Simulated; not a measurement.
# GaGeH5 (SMILES [GaH2][GeH3]) at B97/aug-pcseg-1

Aim: the vertical singlet–triplet gap of GaGeH5 at B97/aug-pcseg-1, from 2 runs. 

The calculation is run with an electronic-structure code.

## 1. The structure to begin with

The species is GaGeH5 (7 atoms), typed as a singlet with charge 0. As SMILES, `[GaH2][GeH3]`. The coordinates come from a PBE0-D4/def2-TZVP relaxation.

Bond lengths: Ga1–Ge2 2.444 Å, Ga1–H3 1.572 Å, Ga1–H4 1.572 Å, Ge2–H5 1.540 Å, Ge2–H6 1.543 Å, Ge2–H7 1.540 Å. Angles: Ga1–Ge2–H5 113.0°, Ga1–Ge2–H6 109.4°, Ga1–Ge2–H7 112.6°, Ge2–Ga1–H3 120.3°, Ge2–Ga1–H4 120.7°, H5–Ge2–H6 106.9°, H5–Ge2–H7 107.8°, H6–Ge2–H7 106.8°, H3–Ga1–H4 119.0°.

## 2. The energy at B97/aug-pcseg-1

File in.yaml:

```yaml
basis:
  gaussian:
    orbitals: aug-pcseg-1.json
crystal:
  periodic: [false, false, false]
  atoms:
    - {symbol: Ga, position_ang: [-0.366500, -1.359600, 0.111400]}
    - {symbol: Ge, position_ang: [0.277800, 0.987900, -0.107400]}
    - {symbol: H, position_ang: [0.529900, -2.354300, 0.935000]}
    - {symbol: H, position_ang: [-1.693000, -1.891700, -0.542800]}
    - {symbol: H, position_ang: [-0.307500, 1.657300, -1.364600]}
    - {symbol: H, position_ang: [-0.246100, 1.779800, 1.109100]}
    - {symbol: H, position_ang: [1.805500, 1.180600, -0.140600]}
hamiltonian:
  xc: {name: B97}
accuracy: high
```

The basis set aug-pcseg-1 is read from a file made from the Basis Set Exchange's data (not shown).

Launch:

```
dft run in.yaml --threads 1 --pin off --max-ram 2610MiB --events-out events.jsonl --progress --plain --runs-dir runs
```

The program printed:

```text
Warning: RAYON_NUM_THREADS=1 ignored (pool sized by the plan → 1); use --threads N
Functional definition: B97
  name "B97"
  parameter cx = 0.1943
  parameter cx0 = 0.8094
  parameter cx1 = 0.5073
  parameter cx2 = 0.7481
  parameter css0 = 0.1737
  parameter css1 = 2.3487
  parameter css2 = -2.4868
  parameter cos0 = 0.9454
  parameter cos1 = 0.7471
  parameter cos2 = -4.5961
  exchange = spin_sum(e_x_unif_s*poly(b97_u_x, cx0, cx1, cx2)) + cx*exact_x
  correlation = spin_sum(e_c_pw_same_spin*poly(b97_u_same, css0, css1, css2))
      + integral(e_c_pw_opposite_spin*poly(b97_u_opposite, cos0, cos1, cos2))
2111 factors; integrals over basis functions are off by at most 4.5e-9 eV
mean field evaluation 1: about -108959.1798 eV, gradient 1.4e1 eV
mean field evaluation 2: about -108959.7723 eV, gradient 7.3e0 eV
mean field evaluation 4: about -108959.9476 eV, gradient 1.1e-1 eV
mean field evaluation 8: about -108959.9612 eV, gradient 1.2e-2 eV
mean field evaluation 16: about -108959.9612 eV, gradient 2.6e-6 eV
mean field -108959.96120378 eV, -4004.2047185247 hartree, gradient 3.1e-8 eV, S^2 0.000000; 0 other end points of the search recorded, 0 dependent functions left out
reference -108959.96121111 eV, -4004.2047187941 hartree; 34, 34 occupied and 83, 83 virtual orbitals, 2111 factors
Total energy: -108959.96121111 eV, -4004.2047187941 hartree
```

Run time: 71 s. Hardware: 1 thread of Arm Neoverse N1, shared host; peak memory 0.66 GiB.

## 3. The triplet, same level

Changes to in.yaml since step 2:

```diff
@@ -1,4 +1 @@
-basis:
-  gaussian:
-    orbitals: aug-pcseg-1.json
 crystal:
@@ -13,2 +10,8 @@
     - {symbol: H, position_ang: [1.805500, 1.180600, -0.140600]}
+basis:
+  gaussian:
+    orbitals: aug-pcseg-1.json
+magnetization:
+  spin_polarized: true
+  initial_magnetization: 2
 hamiltonian:
```

The basis set aug-pcseg-1 is read from a file made from the Basis Set Exchange's data (not shown).

Launch:

```
dft run in.yaml --threads 1 --pin off --max-ram 2610MiB --events-out events.jsonl --progress --plain --runs-dir runs
```

The program printed:

```text
Warning: RAYON_NUM_THREADS=1 ignored (pool sized by the plan → 1); use --threads N
Functional definition: B97
  name "B97"
  parameter cx = 0.1943
  parameter cx0 = 0.8094
  parameter cx1 = 0.5073
  parameter cx2 = 0.7481
  parameter css0 = 0.1737
  parameter css1 = 2.3487
  parameter css2 = -2.4868
  parameter cos0 = 0.9454
  parameter cos1 = 0.7471
  parameter cos2 = -4.5961
  exchange = spin_sum(e_x_unif_s*poly(b97_u_x, cx0, cx1, cx2)) + cx*exact_x
  correlation = spin_sum(e_c_pw_same_spin*poly(b97_u_same, css0, css1, css2))
      + integral(e_c_pw_opposite_spin*poly(b97_u_opposite, cos0, cos1, cos2))
2111 factors; integrals over basis functions are off by at most 4.5e-9 eV
mean field evaluation 1: about -108955.6097 eV, gradient 8.3e0 eV
mean field evaluation 2: about -108955.9865 eV, gradient 4.3e0 eV
mean field evaluation 4: about -108956.1579 eV, gradient 2.3e-1 eV
mean field evaluation 8: about -108956.1808 eV, gradient 1.3e-2 eV
mean field evaluation 16: about -108956.1808 eV, gradient 6.1e-5 eV
mean field evaluation 32: about -108956.1397 eV, gradient 1.9e0 eV
mean field -108956.18084621 eV, -4004.0657929461 hartree, gradient 4.7e-8 eV, S^2 2.002305; 2 other end points of the search recorded, 0 dependent functions left out
reference -108956.18085581 eV, -4004.0657932992 hartree; 35, 33 occupied and 82, 84 virtual orbitals, 2111 factors
Total energy: -108956.18085581 eV, -4004.0657932992 hartree
```

Wall time 3 min (1 thread of Arm Neoverse N1, shared host); peak memory 1.1 GiB.

## 4. Outcome

At B97/aug-pcseg-1:

```
                                        quantity           value
                           singlet: total energy  -4004.20472 Eh
                           triplet: total energy  -4004.06579 Eh
                                   triplet: ⟨S²⟩           2.002
vertical energy of the triplet above the singlet        3.780 eV
```

At this shape the triplet lies 3.78 eV (87 kcal/mol) above the singlet.
